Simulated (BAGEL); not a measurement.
**HF/6-31G(d) (density fitting with qzvpp-jkfit, spherical functions) run of C4H3B (SMILES C#CBC#C)**

Aim: the vertical singlet–triplet gap of C4H3B at HF/6-31G* (density fitting with qzvpp-jkfit, spherical functions), from 2 runs. 

The calculation is run with BAGEL 1.2.2.

2 further runs of the same task are left out: 2 that didn't finish.

## (1) The structure to begin with

The species is C4H3B (8 atoms), meant as a singlet with charge 0. SMILES: `C#CBC#C`. The coordinates come from a GFN2-xTB relaxation.

Bond lengths: C1–C2 1.206 Å, C2–B3 1.504 Å, B3–C4 1.505 Å, C4–C5 1.206 Å, C1–H6 1.052 Å, B3–H7 1.172 Å, C5–H8 1.052 Å. Angles: C1–C2–B3 179.7°, C2–B3–C4 118.9°, B3–C4–C5 179.9°, C2–C1–H6 179.8°, C2–B3–H7 120.6°, C4–B3–H7 120.5°, C4–C5–H8 179.9°.

## (2) The energy at HF/6-31G(d) (density fitting with qzvpp-jkfit, spherical functions)

hf.json

```json
{ "bagel" : [

{
  "title" : "molecule",
  "basis" : "6-31gs.json",
  "df_basis" : "qzvpp-jkfit",
  "angstrom" : true,
  "geometry" : [
    { "atom" : "C", "xyz" : [       0.041030,       1.945390,       1.388390 ] },
    { "atom" : "C", "xyz" : [       0.393200,       0.985860,       0.748600 ] },
    { "atom" : "B", "xyz" : [       0.837240,      -0.212670,      -0.044780 ] },
    { "atom" : "C", "xyz" : [      -0.199060,      -1.034970,      -0.761400 ] },
    { "atom" : "C", "xyz" : [      -1.028900,      -1.694440,      -1.336390 ] },
    { "atom" : "H", "xyz" : [      -0.263480,       2.783230,       1.947260 ] },
    { "atom" : "H", "xyz" : [       1.971960,      -0.502160,      -0.102500 ] },
    { "atom" : "H", "xyz" : [      -1.751990,      -2.270240,      -1.839170 ] }
  ]
},

{
  "title" : "hf"
},

{
  "title" : "print",
  "file" : "orbitals.molden",
  "orbitals" : true
}

]}
```

The basis set 6-31G* is read from a file made from the Basis Set Exchange's data (not shown).

On the command line:

```sh
BAGEL_NUM_THREADS=1 BAGEL hf.json > hf.out
```

The log of the run:

```text
* using 1 threads per process

  ===============================================================
  ===============================================================

  *** Geometry ***

  { "atom" : "C", "xyz" : [      0.077535,      3.676254,      2.623677 ] },
  { "atom" : "C", "xyz" : [      0.743040,      1.863005,      1.414649 ] },
  { "atom" : "B", "xyz" : [      1.582154,     -0.401888,     -0.084622 ] },
  { "atom" : "C", "xyz" : [     -0.376169,     -1.955810,     -1.438837 ] },
  { "atom" : "C", "xyz" : [     -1.944339,     -3.202028,     -2.525411 ] },
  { "atom" : "H", "xyz" : [     -0.497905,      5.259542,      3.679788 ] },
  { "atom" : "H", "xyz" : [      3.726464,     -0.948945,     -0.193697 ] },
  { "atom" : "H", "xyz" : [     -3.310781,     -4.290132,     -3.475528 ] },

  Number of auxiliary basis functions:      429

  Since a DF basis is specified, we compute 2- and 3-index integrals:
    o Being stored without compression. Storage requirement is 0.020 GB

  Number of basis functions:       76
  Number of electrons      :       32

    * METHOD: MOLECULE                             0.15

  *** RHF ***

  === Nuclear Repulsion ===
   106.0738963679

      * DIIS with orbital gradients will be used.

  === RHF iteration (6-31gs.json) ===
      0       -177.66967849          0.01559555           0.03
      1       -177.76807988          0.00611562           0.03
      2       -177.77974580          0.00274952           0.03
      3       -177.78237391          0.00103926           0.03
      4       -177.78277210          0.00013646           0.03
      5       -177.78279990          0.00006820           0.03
      6       -177.78280926          0.00002798           0.03
      7       -177.78281085          0.00000888           0.03
      8       -177.78281096          0.00000258           0.03
      9       -177.78281097          0.00000118           0.03
     10       -177.78281097          0.00000032           0.03
     11       -177.78281097          0.00000008           0.03
     12       -177.78281097          0.00000004           0.03
     13       -177.78281097          0.00000002           0.03
     14       -177.78281097          0.00000001           0.03
     15       -177.78281097          0.00000001           0.03
    * SCF iteration converged.

    * Permanent dipole moment:
           (    0.340032,    -0.087327,    -0.018906) a.u.

    * METHOD: HF                                   0.57

    * METHOD: PRINT                                0.01

  ===============================================================
```

Wall time 0.88 s (1 thread of Arm Neoverse V2, shared host); peak memory 0.095 GiB.

## (3) The triplet, same level

hf.json

```json
{ "bagel": [

{
  "title": "molecule",
  "basis": "6-31gs.json",
  "df_basis": "qzvpp-jkfit",
  "angstrom": true,
  "geometry": [
    { "atom": "C", "xyz": [       0.041030,       1.945390,       1.388390 ] },
    { "atom": "C", "xyz": [       0.393200,       0.985860,       0.748600 ] },
    { "atom": "B", "xyz": [       0.837240,      -0.212670,      -0.044780 ] },
    { "atom": "C", "xyz": [      -0.199060,      -1.034970,      -0.761400 ] },
    { "atom": "C", "xyz": [      -1.028900,      -1.694440,      -1.336390 ] },
    { "atom": "H", "xyz": [      -0.263480,       2.783230,       1.947260 ] },
    { "atom": "H", "xyz": [       1.971960,      -0.502160,      -0.102500 ] },
    { "atom": "H", "xyz": [      -1.751990,      -2.270240,      -1.839170 ] }
  ]
},

{
  "title": "rohf",
  "nopen": 2
},

{
  "title": "print",
  "file": "orbitals.molden",
  "orbitals": true
}

]}
```

The basis set 6-31G* is read from a file made from the Basis Set Exchange's data (not shown).

On the command line:

```sh
BAGEL_NUM_THREADS=1 BAGEL hf.json > hf.out
```

The log of the run:

```text
* using 1 threads per process

  ===============================================================
  ===============================================================

  *** Geometry ***

  { "atom" : "C", "xyz" : [      0.077535,      3.676254,      2.623677 ] },
  { "atom" : "C", "xyz" : [      0.743040,      1.863005,      1.414649 ] },
  { "atom" : "B", "xyz" : [      1.582154,     -0.401888,     -0.084622 ] },
  { "atom" : "C", "xyz" : [     -0.376169,     -1.955810,     -1.438837 ] },
  { "atom" : "C", "xyz" : [     -1.944339,     -3.202028,     -2.525411 ] },
  { "atom" : "H", "xyz" : [     -0.497905,      5.259542,      3.679788 ] },
  { "atom" : "H", "xyz" : [      3.726464,     -0.948945,     -0.193697 ] },
  { "atom" : "H", "xyz" : [     -3.310781,     -4.290132,     -3.475528 ] },

  Number of auxiliary basis functions:      429

  Since a DF basis is specified, we compute 2- and 3-index integrals:
    o Being stored without compression. Storage requirement is 0.020 GB

  Number of basis functions:       76
  Number of electrons      :       32

    * METHOD: MOLECULE                             0.15

  *** Open-shell HF ***

  === Nuclear Repulsion ===
   106.0738963679

      * DIIS with orbital gradients will be used.

  === ROHF iteration (6-31gs.json) ===
      0       -177.49064233          0.02843674           0.06
      1       -177.58343620          0.01138884           0.06
      2       -177.59475018          0.00619191           0.06
      3       -177.59896119          0.00199207           0.06
      4       -177.60004277          0.00098113           0.06
      5       -177.60036360          0.00046583           0.06
      6       -177.60059637          0.00036667           0.06
      7       -177.60073054          0.00045286           0.06
      8       -177.60054080          0.00012219           0.06
      9       -177.60055625          0.00009297           0.06
     10       -177.60055976          0.00004004           0.06
     11       -177.60056090          0.00002036           0.06
     12       -177.60056035          0.00000922           0.06
     13       -177.60055995          0.00000472           0.06
     14       -177.60055980          0.00000404           0.06
     15       -177.60055973          0.00000273           0.06
     16       -177.60055978          0.00000387           0.06
     17       -177.60055988          0.00000463           0.06
     18       -177.60055979          0.00000264           0.06
     19       -177.60055983          0.00000208           0.06
     20       -177.60055986          0.00000145           0.06
     21       -177.60055983          0.00000134           0.06
     22       -177.60055983          0.00000124           0.06
     23       -177.60055983          0.00000126           0.06
     24       -177.60055985          0.00000121           0.06
     25       -177.60055983          0.00000123           0.06
     26       -177.60055982          0.00000141           0.06
     27       -177.60055984          0.00000112           0.06
     28       -177.60055982          0.00000122           0.06
     29       -177.60055981          0.00000079           0.06
     30       -177.60055980          0.00000075           0.06
     31       -177.60055980          0.00000056           0.06
     32       -177.60055982          0.00000038           0.06
     33       -177.60055982          0.00000031           0.06
     34       -177.60055982          0.00000029           0.06
     35       -177.60055982          0.00000027           0.06
     36       -177.60055982          0.00000028           0.06
     37       -177.60055982          0.00000028           0.06
     38       -177.60055982          0.00000026           0.06
     39       -177.60055982          0.00000025           0.06
     40       -177.60055982          0.00000024           0.06
     41       -177.60055982          0.00000024           0.06
     42       -177.60055982          0.00000024           0.06
     43       -177.60055982          0.00000024           0.06
     44       -177.60055982          0.00000024           0.06
     45       -177.60055982          0.00000024           0.06
     46       -177.60055982          0.00000024           0.06
     47       -177.60055982          0.00000023           0.06
     48       -177.60055982          0.00000020           0.06
     49       -177.60055981          0.00000015           0.06
     50       -177.60055982          0.00000012           0.06
     51       -177.60055982          0.00000011           0.06
     52       -177.60055982          0.00000009           0.06
     53       -177.60055982          0.00000011           0.06
     54       -177.60055982          0.00000011           0.06
     55       -177.60055982          0.00000010           0.06
     56       -177.60055982          0.00000010           0.06
     57       -177.60055982          0.00000011           0.06
     58       -177.60055982          0.00000012           0.06
     59       -177.60055982          0.00000009           0.06
     60       -177.60055982          0.00000006           0.06
     61       -177.60055982          0.00000004           0.06
     62       -177.60055982          0.00000004           0.06
     63       -177.60055982          0.00000004           0.06
     64       -177.60055982          0.00000004           0.06
     65       -177.60055982          0.00000003           0.06
     66       -177.60055982          0.00000003           0.06
     67       -177.60055982          0.00000002           0.06
     68       -177.60055982          0.00000001           0.06
     69       -177.60055982          0.00000001           0.06
    * SCF iteration converged.

    * S^2 (ROHF) is 2.0000

    * Permanent dipole moment:
           (    0.676788,    -0.172142,    -0.036616) a.u.

    * METHOD: ROHF                                 4.40

    * METHOD: PRINT                                0.01

  ===============================================================
```

It took 4.8 s on 1 thread of Arm Neoverse V2, shared host; peak memory 0.095 GiB.

## (4) What came out

At HF/6-31G* (density fitting with qzvpp-jkfit, spherical functions):

| quantity | value |
| --- | --- |
| singlet: total energy | -177.78281 Eh |
| singlet: dipole moment | 0.89 D |
| singlet: HOMO energy | -10.63 eV |
| singlet: LUMO energy | 1.40 eV |
| singlet: HOMO–LUMO gap | 12.04 eV |
| triplet: total energy | -177.60056 Eh |
| triplet: dipole moment | 1.78 D |
| triplet: ⟨S²⟩ | 2.000 |
| vertical energy of the triplet above the singlet | 4.959 eV |

What this shows: At this shape the triplet lies 4.96 eV (114 kcal/mol) above the singlet.
